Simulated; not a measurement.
# MgAuC4N4: from a guess to a relaxed structure, part 3 of 3

Where does this trial cell of MgAuC4N4 go when cell and atoms are let free?

DFT PBE, scalar-relativistic, plane waves, PAW.

### Step 5. Spin check on a coarse mesh

File input.yaml:

```yaml
crystal:
  lattice:
    - [6.1092606294, 0.0, 0.0]
    - [0.0, 6.1092606294, 0.0]
    - [0.0, 0.0, 6.1092606294]
  atoms:
    - { symbol: Mg, position: [0.5, 0.5, 0.5] }
    - { symbol: C, position: [0.1968431826, 0.1968431826, 0.1968431826] }
    - { symbol: C, position: [0.1968431826, 0.8031568174, 0.8031568174] }
    - { symbol: C, position: [0.8031568174, 0.1968431826, 0.8031568174] }
    - { symbol: C, position: [0.8031568174, 0.8031568174, 0.1968431826] }
    - { symbol: Au, position: [0.0, 0.0, 0.0], spin: 1.0 }
    - { symbol: "N", position: [0.307173355, 0.307173355, 0.307173355] }
    - { symbol: "N", position: [0.307173355, 0.692826645, 0.692826645] }
    - { symbol: "N", position: [0.692826645, 0.307173355, 0.692826645] }
    - { symbol: "N", position: [0.692826645, 0.692826645, 0.307173355] }
basis:
  ecutwfc: 420
kpoints:
  mp_grid: { grid: [4, 4, 4] }
hamiltonian:
  xc: pbe
scf:
  occupations: { method: gaussian, width: 0.1 }
  lower_state_search: "off"
output:
  forces: true
  stress: true
  eigenvalues: true
  populations: true
magnetization:
  spin_polarized: true
```

Command:

```bash
dft run input.yaml --threads 1 --pin off --max-ram 2560MiB --backend cpu --events-out ev --progress --plain --runs-dir out
```

Output, shortened:

```text
[...]
SCF converged after 17 iterations
Magnetization: 0.9993 μB (32.9997 up, 32.0003 down)
Absolute magnetization: 1.0000 μB (∫|ρ↑−ρ↓|, with the PAW one-centre terms)
Spin contamination: 0.0005 ħ² per cell (⟨S²⟩ above its minimum at these occupations)
[...]
Free energy (F): -17609.628158 eV
[...]
E sigma→0 (E₀):  -17609.595865 eV
Entropy (-TS):   -0.064586 eV (-6.459 meV/atom)
Fermi energy:    -0.412856 eV
[...]
--- Löwdin populations: 10 sites ---
  site symbol       q [e]    m [muB]
     0     Mg      8.4536     0.0013
     1      C      4.1291     0.1078
     2      C      4.1291     0.1078
     3      C      4.1291     0.1078
     4      C      4.1291     0.1078
     5     Au     17.8080     0.3736
     6      N      5.3864     0.0371
     7      N      5.3864     0.0371
     8      N      5.3864     0.0371
     9      N      5.3864     0.0371
  spilling = 0.010402 (of n_electrons = 65.000000)
```

Wall time 60 s (1 thread of Intel Xeon at 2.50GHz (Skylake/Cascade Lake), shared host); peak memory 0.53 GiB.

Per atom:

| atom | moment in the atom's sphere (μB) | Löwdin electrons |
| --- | --- | --- |
| Mg1 | 0.00 | 8.45 |
| C2 | 0.02 | 4.13 |
| C3 | 0.02 | 4.13 |
| C4 | 0.02 | 4.13 |
| C5 | 0.02 | 4.13 |
| Au6 | 0.31 | 17.81 |
| N7 | 0.02 | 5.39 |
| N8 | 0.02 | 5.39 |
| N9 | 0.02 | 5.39 |
| N10 | 0.02 | 5.39 |

The Löwdin counts miss 0.68 of the 65 electrons, which the atomic orbitals do not span, so they are no charges.

The same cell is solved with trial moments on Au. The largest site moment that stays is 0.31 μB and the cell's total 1.00 μB. The workflow keeps spin only above 0.25 μB on a site, so spin is kept from here on.

### Step 6. Final relaxation

The end of the coarse run is made exact in the group found at a tolerance of 0.06 Å and reduced to its primitive cell.

input.yaml, as its differences from that of step 5:

```diff
@@ -11,3 +11,3 @@
     - { symbol: C, position: [0.8031568174, 0.8031568174, 0.1968431826] }
-    - { symbol: Au, position: [0.0, 0.0, 0.0], spin: 1.0 }
+    - { symbol: Au, position: [0.0, 0.0, 0.0], spin: 0.34 }
     - { symbol: "N", position: [0.307173355, 0.307173355, 0.307173355] }
@@ -19,3 +19,3 @@
 kpoints:
-  mp_grid: { grid: [4, 4, 4] }
+  mp_grid: { grid: [6, 6, 6] }
 hamiltonian:
@@ -24,3 +24,2 @@
   occupations: { method: gaussian, width: 0.1 }
-  lower_state_search: "off"
 output:
@@ -32 +31,6 @@
   spin_polarized: true
+relax:
+  adjacent_minimum: "off"
+  f_tol: 0.01
+  max_steps: 80
+  cell: { stress_tol: 0.05 }
```

Command:

```bash
dft run input.yaml --threads 1 --pin off --max-ram 2560MiB --backend cpu --events-out ev --progress --plain --runs-dir out
```

Output:

```text
Warning: RAYON_NUM_THREADS=1 ignored (pool sized by the plan → 1); use --threads N
[... 11 set-up lines as earlier in the session ...]
Crystal: 10 atoms, lattice volume = 228.016 Å³
Basis set: ecut = 420 eV, 4457 PW (Γ), exchange–correlation on 90×90×90 points (8 copies of the dense FFT grid, shifted against one another)
Bands: 43, of which v1, the nominal top of the filled ones, is band 33 counted from 1 (32 counted from 0)
[... 1 set-up line as earlier in the session ...]
Space group: P-43m (ITA 215), of the structure as read, at distance tolerance 6.1e-5 Å
Magnetic group: BNS 215.70 (UNI 1572), of the structure as read, at distance tolerance 6.1e-5 Å
k-points: 20 of 216 (time reversal used)
[... 9 set-up lines as earlier in the session ...]
Initial density: superposition of atomic densities (chi_scale 0.1, normalization cell, long waves kept (reshape's long-wave potential 0.11 eV rms))
Starting moments: Σ|m| = 0.34 μB on 1 of 10 sites
[... 2 set-up lines as earlier in the session ...]
SCF iter   1: F=—  HF=-17618.694971 eV  |F-HF|=—  |Δ(HF+E_count)|=         —  Δρ=5.80e-2 (↑5.68e-2 ↓5.80e-2)  dr2=4.26e1  dr2_m=3.18e-2  M=0.830 μB ∫|m|=0.830 μB  β_m=1.00  ethr=3.10e-3  ⟨swp⟩=6.5  Hψ=7454  notcnv=0
preconditioner: auto → none  [metal: Δε(μ)=0.008 eV  Ē_g=9.284 eV  σ=0.100 eV  W_gap=0.04  n_scr=32 (ndim 8)  ℏωp=15.7 eV  f_vac=0.262  D(μ)=15.83/eV (n_scr^D=170)  sad-step TF]
SCF iter   2: F=—  HF=-17612.378390 eV  |F-HF|=—  |Δ(HF+E_count)|=    6.32e0  Δρ=3.03e-2 (↑3.03e-2 ↓2.95e-2)  dr2=8.76e0  dr2_m=6.94e-3  M=1.000 μB ∫|m|=1.000 μB  β_m=1.00  ethr=3.10e-3  ⟨swp⟩=3.0  Hψ=3940  notcnv=0  defer=68
SCF iter   3: F=—  HF=-17610.072673 eV  |F-HF|=—  |Δ(HF+E_count)|=    2.31e0  Δρ=1.41e-2 (↑1.41e-2 ↓1.30e-2)  dr2=1.50e0  dr2_m=3.24e-3  M=1.000 μB ∫|m|=1.001 μB  β_m=0.30  ethr=3.10e-3  ⟨swp⟩=3.0  Hψ=3653  notcnv=0  defer=64
SCF iter   4: F=—  HF=-17609.634818 eV  |F-HF|=—  |Δ(HF+E_count)|=   4.38e-1  Δρ=5.84e-3 (↑4.96e-3 ↓5.84e-3)  dr2=1.21e-1  dr2_m=7.55e-3  M=1.000 μB ∫|m|=1.000 μB  β_m=0.30  ethr=2.30e-3  ⟨swp⟩=3.0  Hψ=3229  notcnv=0  defer=64
SCF iter   5: F=—  HF=-17609.622098 eV  |F-HF|=—  |Δ(HF+E_count)|=   1.27e-2  Δρ=2.77e-3 (↑1.84e-3 ↓2.77e-3)  dr2=2.19e-2  dr2_m=4.45e-3  M=1.000 μB ∫|m|=1.000 μB  β_m=0.30  ethr=1.87e-4  ⟨swp⟩=2.0  Hψ=3016  notcnv=0  defer=64
SCF iter   6: F=—  HF=-17609.625091 eV  |F-HF|=—  |Δ(HF+E_count)|=   2.99e-3  Δρ=1.43e-3 (↑1.16e-3 ↓1.43e-3)  dr2=4.04e-3  dr2_m=2.19e-3  M=1.000 μB ∫|m|=1.000 μB  β_m=0.30  ethr=3.38e-5  ⟨swp⟩=3.0  Hψ=3009  notcnv=0  defer=64
SCF iter   7: F=—  HF=-17609.627921 eV  |F-HF|=—  |Δ(HF+E_count)|=   2.83e-3  Δρ=1.00e-3 (↑1.00e-3 ↓4.55e-4)  dr2=1.97e-3  dr2_m=9.67e-4  M=1.000 μB ∫|m|=1.000 μB  β_m=1.00  ethr=6.22e-6  ⟨swp⟩=2.0  Hψ=2976  notcnv=0  defer=64
SCF iter   8: F=—  HF=-17609.628132 eV  |F-HF|=—  |Δ(HF+E_count)|=   2.11e-4  Δρ=1.96e-4 (↑1.96e-4 ↓1.11e-4)  dr2=8.72e-5  dr2_m=3.64e-5  M=1.000 μB ∫|m|=1.000 μB  β_m=0.30  ethr=3.03e-6  ⟨swp⟩=2.2  Hψ=2469  notcnv=0  defer=64
SCF iter   9: F=—  HF=-17609.628083 eV  |F-HF|=—  |Δ(HF+E_count)|=   4.88e-5  Δρ=1.26e-4 (↑1.10e-4 ↓1.26e-4)  dr2=1.02e-5  dr2_m=2.53e-5  M=1.000 μB ∫|m|=1.000 μB  β_m=0.30  ethr=1.34e-7  ⟨swp⟩=2.0  Hψ=2736  notcnv=0  defer=64
Mixer restart at iter 9: flushing history
spin-set hold released at iteration 9 (site moments contracting): the magnetisation degrees of freedom join the quasi-Newton model from the next iteration; the mixer history was flushed
SCF iter  10: F=—  HF=-17609.628194 eV  |F-HF|=—  |Δ(HF+E_count)|=   1.11e-4  Δρ=8.67e-5 (↑8.67e-5 ↓8.63e-5)  dr2=3.06e-6  dr2_m=1.43e-5  M=1.000 μB ∫|m|=1.000 μB  β_m=0.63  ethr=1.57e-8  ⟨swp⟩=2.0  Hψ=2729  notcnv=0  defer=64
SCF iter  11: F=—  HF=-17609.628241 eV  |F-HF|=—  |Δ(HF+E_count)|=   4.75e-5  Δρ=8.55e-5 (↑5.22e-5 ↓8.55e-5)  dr2=7.81e-5  dr2_m=1.26e-6  M=1.000 μB ∫|m|=1.000 μB  β_m=0.44  ethr=4.70e-9  ⟨swp⟩=3.0  Hψ=3815  notcnv=0  defer=64
SCF iter  12: F=—  HF=-17609.628228 eV  |F-HF|=—  |Δ(HF+E_count)|=   1.36e-5  Δρ=1.35e-5 (↑1.35e-5 ↓1.16e-5)  dr2=6.73e-7  dr2_m=2.00e-7  M=1.000 μB ∫|m|=1.000 μB  β_m=0.43  ethr=4.70e-9  ⟨swp⟩=3.0  Hψ=3780  notcnv=0  defer=64
SCF iter  13: F=—  HF=-17609.628228 eV  |F-HF|=—  |Δ(HF+E_count)|=   4.28e-8  Δρ=7.26e-6 (↑6.22e-6 ↓7.26e-6)  dr2=8.73e-8  dr2_m=7.55e-8  M=1.000 μB ∫|m|=1.000 μB  β_m=0.48  ethr=1.54e-10  ⟨swp⟩=11.8  Hψ=8677  notcnv=0
SCF iter  14: F=—  HF=-17609.628228 eV  |F-HF|=—  |Δ(HF+E_count)|=   3.02e-8  Δρ=3.55e-6 (↑2.76e-6 ↓3.55e-6)  dr2=4.75e-9  dr2_m=1.98e-8  M=1.000 μB ∫|m|=1.000 μB  β_m=0.59  ethr=1.34e-10  ⟨swp⟩=4.0  Hψ=5046  notcnv=0
SCF iter  15: F=—  HF=-17609.628228 eV  |F-HF|=—  |Δ(HF+E_count)|=   1.67e-8  Δρ=1.05e-6 (↑1.04e-6 ↓1.05e-6)  dr2=5.88e-10  dr2_m=2.17e-9  M=1.000 μB ∫|m|=1.000 μB  β_m=0.66  ethr=7.31e-12  ⟨swp⟩=3.6  Hψ=4300  notcnv=0
SCF iter  16: F=—  HF=-17609.628228 eV  |F-HF|=—  |Δ(HF+E_count)|=   2.16e-9  Δρ=4.45e-7 (↑3.88e-7 ↓4.45e-7)  dr2=4.16e-11  dr2_m=3.55e-10  M=1.000 μB ∫|m|=1.000 μB  β_m=0.83  ethr=1.00e-12  ⟨swp⟩=3.0  Hψ=3945  notcnv=0
SCF iter  17: F=-17609.628228 eV  HF=-17609.628228 eV  |F-HF|=3.64e-12  |Δ(HF+E_count)|=  3.86e-10  Δρ=1.28e-7 (↑1.28e-7 ↓1.24e-7)  dr2=9.74e-12  dr2_m=3.01e-11  M=1.000 μB ∫|m|=1.000 μB  ethr=1.00e-12  ⟨swp⟩=2.0  Hψ=3136  notcnv=0
SCF 1 converged in 17 iterations: F = -17609.628228 eV  dr2 = 9.74e-12
relax step   1: F+E_penalty+E_count = -17609.62822768 eV  Δ(F+E_penalty+E_count) = +0.000e0 eV  max|allowed force component| = 4.670e-2 eV/Å  Δτ_max = 0.0000 Å  P = +0.334 GPa  Ω = 228.016 Å³  (17 SCF iters, dr2 threshold 1.00e-7 eV, accepted)
[... 19 lines left out ...]
relax step   2: F+E_penalty+E_count = -17609.62844064 eV  Δ(F+E_penalty+E_count) = -2.130e-4 eV  max|allowed force component| = 1.975e-2 eV/Å  Δτ_max = 0.0026 Å  P = +0.110 GPa  Ω = 229.224 Å³  energy of the carried Pulay correction = -1.949e-3 eV  (9 SCF iters, dr2 threshold 2.79e-7 eV, accepted)
[... 14 lines left out ...]
relax step   3: F+E_penalty+E_count = -17609.62762521 eV  Δ(F+E_penalty+E_count) = +8.154e-4 eV  max|allowed force component| = 1.247e-3 eV/Å  Δτ_max = 0.0010 Å  P = +0.002 GPa  Ω = 229.941 Å³  energy of the carried Pulay correction = -3.099e-3 eV  (8 SCF iters, dr2 threshold 3.02e-8 eV, accepted)
[... 12 lines left out ...]
relax step   4: F+E_penalty+E_count = -17609.63093310 eV  Δ(F+E_penalty+E_count) = -3.308e-3 eV  max|allowed force component| = 1.094e-3 eV/Å  Δτ_max = 0.0000 Å  P = +0.023 GPa  Ω = 229.941 Å³  stress off target by 2.33e-2 GPa  SCF on the basis re-selected at this cell (its energy is not comparable with the rows above)  (8 SCF iters)
basis re-selected at this cell: Δ(F+E_penalty+E_count) = -3.308e-3 eV, ΔP = +0.021 GPa vs the last step (what re-selecting the basis moved, of the pressure what is left beyond the Pulay correction that the steps carried, after the strain that the cell walked since its last selection, with what the two solves' SCF thresholds leave and, on support functions, any second-order correction that the steps lacked; it is no measure of the basis error at this ecutwfc). This SCF's stress stands 2.33e-2 GPa from its target on what of the cell is left free (relax.cell.stress_tol is 5.00e-2 GPa) and its largest allowed force component is 1.09e-3 eV/Å (relax.f_tol is 1.00e-2 eV/Å): within both
SCF converged after 8 iterations
Magnetization: 0.9996 μB (32.9998 up, 32.0002 down)
Absolute magnetization: 1.0003 μB (∫|ρ↑−ρ↓|, with the PAW one-centre terms)
Spin contamination: 0.0005 ħ² per cell (⟨S²⟩ above its minimum at these occupations)
Per-site moments (μB) at R_I (Å): [(0.0009881964610524367, 0.8441927779218328), (0.02215173862737874, 0.48156813251175445), (0.02215173862737863, 0.4815681325117538), (0.022151738627378636, 0.4815681325117538), (0.022151738627378632, 0.4815681325117538), (0.3166278563906625, 0.8628063071435965), (0.017292883307064192, 0.48156813251175445), (0.017292883307064102, 0.4815681325117538), (0.017292883307064157, 0.4815681325117538), (0.017292883307064136, 0.4815681325117538)]
Free energy (F): -17609.630933 eV
Harris-Foulkes:  -17609.630933 eV  (|F-HF|=3.27e-11)
Internal energy: -17609.566735 eV  (E = F + TS)
E sigma→0 (E₀):  -17609.598834 eV
Entropy (-TS):   -0.064199 eV (-6.420 meV/atom)
Fermi energy:    -0.469713 eV
--- Per-component energies (eV) ---
  E_band       = -1240.884770
  E_kinetic    = 1528.573990
  E_local      = -8485.977369  (includes V_loc(G=0)·N_el)
  E_nonlocal   = 468.834409
  E_hartree    = 3285.059923
  E_xc         = -674.446099
  E_vxc        = -834.727815  (∫ρ·V_xc dr)
  E_paw        = -10902.466970  (= ΣΔE_a)
  E_vpaw       = -487.709684  (= ΣTr[D̂ρ^β])
  E_aug_tail   = 0.001793  (compensation charges beyond the density's cutoff)
  E_ewald      = -2829.146410
  E_smearing   = -0.064199  (= −TS)
  E_closure    = -0.000000  (closes the sum)
  Σ components = -17609.630933   (vs F -17609.630933, Δ=0.00e0)
--- Forces (eV/Å), atoms counted from 1 ---
  atom   1  Mg    -0.00000000     0.00000000    -0.00000000
  atom   2  C     -0.00021620    -0.00021620    -0.00021620
  atom   3  C     -0.00021620     0.00021620     0.00021620
  atom   4  C      0.00021620    -0.00021620     0.00021620
  atom   5  C      0.00021620     0.00021620    -0.00021620
  atom   6  Au     0.00000000     0.00000000     0.00000000
  atom   7  N      0.00109353     0.00109353     0.00109353
  atom   8  N      0.00109353    -0.00109353    -0.00109353
  atom   9  N     -0.00109353     0.00109353    -0.00109353
  atom  10  N     -0.00109353    -0.00109353     0.00109353
  max |Σ_I F_I| component: 4.25e-17 eV/Å
--- Stress (GPa, compression-positive) ---
        0.023264      -0.000000      -0.000000
       -0.000000       0.023264       0.000000
       -0.000000       0.000000       0.023264
  P = ⅓ Tr σ = 0.0233 GPa (0.233 kbar)
--- Band table (eV; the first three rows and the last of 40) ---
  k-point 0 ↑: bands = ["-105.6551", "-73.8305", "-57.0731", "-57.0731", "-57.0731", "-40.5879", "-40.5879", "-40.5879", "-16.9667", "-16.8756", "-16.8756", "-16.8756", "-7.6593", "-6.8729", "-6.8729", "-6.8729", "-5.5611", "-4.8085", "-4.8085", "-4.8085", "-4.4959", "-4.4959", "-3.0244", "-3.0244", "-3.0244", "-2.8813", "-2.8813", "-2.8813", "-2.6011", "-2.6011", "-0.8911", "-0.8911", "-0.8911", "4.4984", "4.4984", "4.4984", "5.1524", "5.1524", "5.5963", "5.7968", "5.7968", "5.7968", "7.3874"]
[... 3 lines left out ...]
--- Relaxed structure (3 steps of the walk, 3 accepted, 1 SCFs on fresh bases) ---
  F+E_penalty+E_count = -17609.63093310 eV   max|allowed force component| = 1.094e-3 eV/Å   (the final SCF, on the basis selected at the relaxed cell)
  cell:  # Å, volume = 229.9407 Å³
    - [6.126399380401345, -1.2839532962581572e-34, -6.419766481290786e-34]
    - [-1.2839532962581572e-34, 6.126399380401345, 2.5679065925163148e-34]
    - [-7.7037197775489426e-34, 3.2098832406453937e-34, 6.126399380401345]
  atoms:
    - { symbol: Mg, position: [0.5, 0.5, 0.5] }
    - { symbol: C, position: [0.1971167027025909, 0.1971167027025909, 0.1971167027025909] }
    - { symbol: C, position: [0.1971167027025909, 0.802883297297409, 0.802883297297409] }
    - { symbol: C, position: [0.802883297297409, 0.1971167027025909, 0.802883297297409] }
    - { symbol: C, position: [0.802883297297409, 0.802883297297409, 0.1971167027025909] }
    - { symbol: Au, position: [8.873431976922195e-22, -5.3240591861539084e-21, -3.5493727907692434e-21] }
    - { symbol: N, position: [0.3071357436176025, 0.3071357436176025, 0.3071357436176025] }
    - { symbol: N, position: [0.3071357436176025, 0.6928642563823977, 0.6928642563823977] }
    - { symbol: N, position: [0.6928642563823977, 0.3071357436176025, 0.6928642563823977] }
    - { symbol: N, position: [0.6928642563823977, 0.6928642563823977, 0.3071357436176025] }
--- Löwdin populations: 10 sites ---
  site symbol       q [e]    m [muB]
     0     Mg      8.4538     0.0012
     1      C      4.1276     0.1083
     2      C      4.1276     0.1083
     3      C      4.1276     0.1083
     4      C      4.1276     0.1083
     5     Au     17.8177     0.3772
     6      N      5.3857     0.0359
     7      N      5.3857     0.0359
     8      N      5.3857     0.0359
     9      N      5.3857     0.0359
  spilling = 0.010386 (of n_electrons = 65.000000)
```

Wall time 5.9 min (1 thread of Intel Xeon at 2.50GHz (Skylake/Cascade Lake), shared host); peak memory 0.66 GiB.

The steps of the relaxation:

```
step  E - E(step 1) (eV/cell)  largest force component (eV/Å)  pressure (GPa)  volume (Å³)
   1                   0.0000                          0.0467            0.33       228.02
   2                  -0.0002                          0.0197            0.11       229.22
   3                   0.0006                          0.0012            0.00       229.94
   4                  -0.0027                          0.0011            0.02       229.94
```

Step 1 is the start. Step 4 repeats the geometry before it on a plane-wave basis chosen anew for that cell, so its energy need not be comparable with the rows above.

|  | before | after | change |
| --- | --- | --- | --- |
| a (Å) | 6.109 | 6.126 | +0.3 % |
| b (Å) | 6.109 | 6.126 | +0.3 % |
| c (Å) | 6.109 | 6.126 | +0.3 % |
| volume (Å³/atom) | 22.80 | 22.99 | +0.8 % |
| shortest distance (Å) | 1.167 | 1.167 | 0.0 % |
| space group (0.01 Å) | P-43m | P-43m | same |

Forces and stress were held to the start's 24 operations: a distortion of lower symmetry was not tested.

By site:

| atom | moment in the atom's sphere (μB) | Löwdin electrons |
| --- | --- | --- |
| Mg1 | 0.00 | 8.45 |
| C2 | 0.02 | 4.13 |
| C3 | 0.02 | 4.13 |
| C4 | 0.02 | 4.13 |
| C5 | 0.02 | 4.13 |
| Au6 | 0.32 | 17.82 |
| N7 | 0.02 | 5.39 |
| N8 | 0.02 | 5.39 |
| N9 | 0.02 | 5.39 |
| N10 | 0.02 | 5.39 |

The Löwdin counts miss 0.68 of the 65 electrons, which the atomic orbitals do not span, so they are no charges.

### Step 7. A run with other settings

File input.yaml:

```yaml
crystal:
  lattice:
    - [6.1263993804, 0.0, 0.0]
    - [0.0, 6.1263993804, 0.0]
    - [0.0, 0.0, 6.1263993804]
  atoms:
    - { symbol: Mg, position: [0.5, 0.5, 0.5] }
    - { symbol: C, position: [0.1971167027, 0.1971167027, 0.1971167027] }
    - { symbol: C, position: [0.1971167027, 0.8028832973, 0.8028832973] }
    - { symbol: C, position: [0.8028832973, 0.1971167027, 0.8028832973] }
    - { symbol: C, position: [0.8028832973, 0.8028832973, 0.1971167027] }
    - { symbol: Au, position: [0.0, 0.0, 0.0], spin: 0.34 }
    - { symbol: "N", position: [0.3071357436, 0.3071357436, 0.3071357436] }
    - { symbol: "N", position: [0.3071357436, 0.6928642564, 0.6928642564] }
    - { symbol: "N", position: [0.6928642564, 0.3071357436, 0.6928642564] }
    - { symbol: "N", position: [0.6928642564, 0.6928642564, 0.3071357436] }
basis:
  ecutwfc: 420
kpoints:
  mp_grid: { grid: [6, 6, 6] }
hamiltonian:
  xc: pbe
scf:
  occupations: { method: gaussian, width: 0.1 }
  convergence: { dr2_threshold: 1.0e-14 }
  max_iter: 75
output:
  forces: true
  eigenvalues: true
  stress: true
magnetization:
  spin_polarized: true
```

Command:

```bash
dft run input.yaml --threads 1 --pin off --max-ram 2560MiB --backend cpu --events-out ev --progress --plain --runs-dir out
```

Output, shortened:

```text
Warning: RAYON_NUM_THREADS=1 ignored (pool sized by the plan → 1); use --threads N
[...]
[... 5 set-up lines as earlier in the session ...]
[...]
  atom   5  C      0.00021571     0.00021571    -0.00021571
  atom   6  Au     0.00000000    -0.00000000     0.00000000
  atom   7  N      0.00109397     0.00109397     0.00109397
  atom   8  N      0.00109397    -0.00109397    -0.00109397
[...]
--- Stress (GPa, compression-positive) ---
        0.023263       0.000000      -0.000000
       -0.000000       0.023263       0.000000
        0.000000       0.000000       0.023263
  P = ⅓ Tr σ = 0.0233 GPa (0.233 kbar)
--- Band table (eV; the first three rows and the last of 40) ---
[...]
```

Run time: 2.1 min. Hardware: 1 thread of Intel Xeon at 2.50GHz (Skylake/Cascade Lake), shared host; peak memory 0.64 GiB.

### Step 8. Checking the result

This run ends as converged. That alone doesn't make the input a sound one.

In the input, scf.convergence.dr2_threshold is 1.0e-14. The risk: threshold needlessly tight. Here it did no harm, as the sound run's energy shows (within 1 meV an atom).

The way back: delete scf.convergence.dr2_threshold (the default then holds).

| run | ending | energy change | pressure (GPa) | gap (eV) | abs. moment (μB) | force (eV/Å) | cycles | time |
| --- | --- | --- | --- | --- | --- | --- | --- | --- |
| step 6 | converged | 0 | 0.0 | 0.00 | 1.00 | 0.00 | - | 5.9 min |
| altered | converged | 0.0 meV/atom | 0.0 | 0.00 | 1.00 | 0.00 | 21 | 2.1 min |

Same state: the changed convergence setting leaves the energy within 0.5 meV/atom.

### Step 9. Outcome

This closing draws on all 3 parts. Changes of volume or cell count from the first structure of part 1.

| quantity | value |
| --- | --- |
| symmetry at the end (tolerance 0.05 Å) | space group P-43m (No. 215) |
| conventional cell | a = 6.126 Å, b = 6.126 Å, c = 6.126 Å, α = 90.00°, β = 90.00°, γ = 90.00° |
| volume | 22.99 Å³/atom |
| energy over the elements (uncorrected; H, N, O, F and Cl as molecules) | +0.34 eV/atom |
| gap on the mesh | none (metal) |
| total moment | 1.00 μB/cell |

In words: The space group P-43m (No. 215) is kept, and the volume per atom grows by 8.6 % from the first guess. With a positive formation energy it can't be a ground state. No finished test with a distortion of lower symmetry is shown, so the end may be a saddle point. The runs treat Au without spin-orbit coupling. Other magnetic orders were not searched.
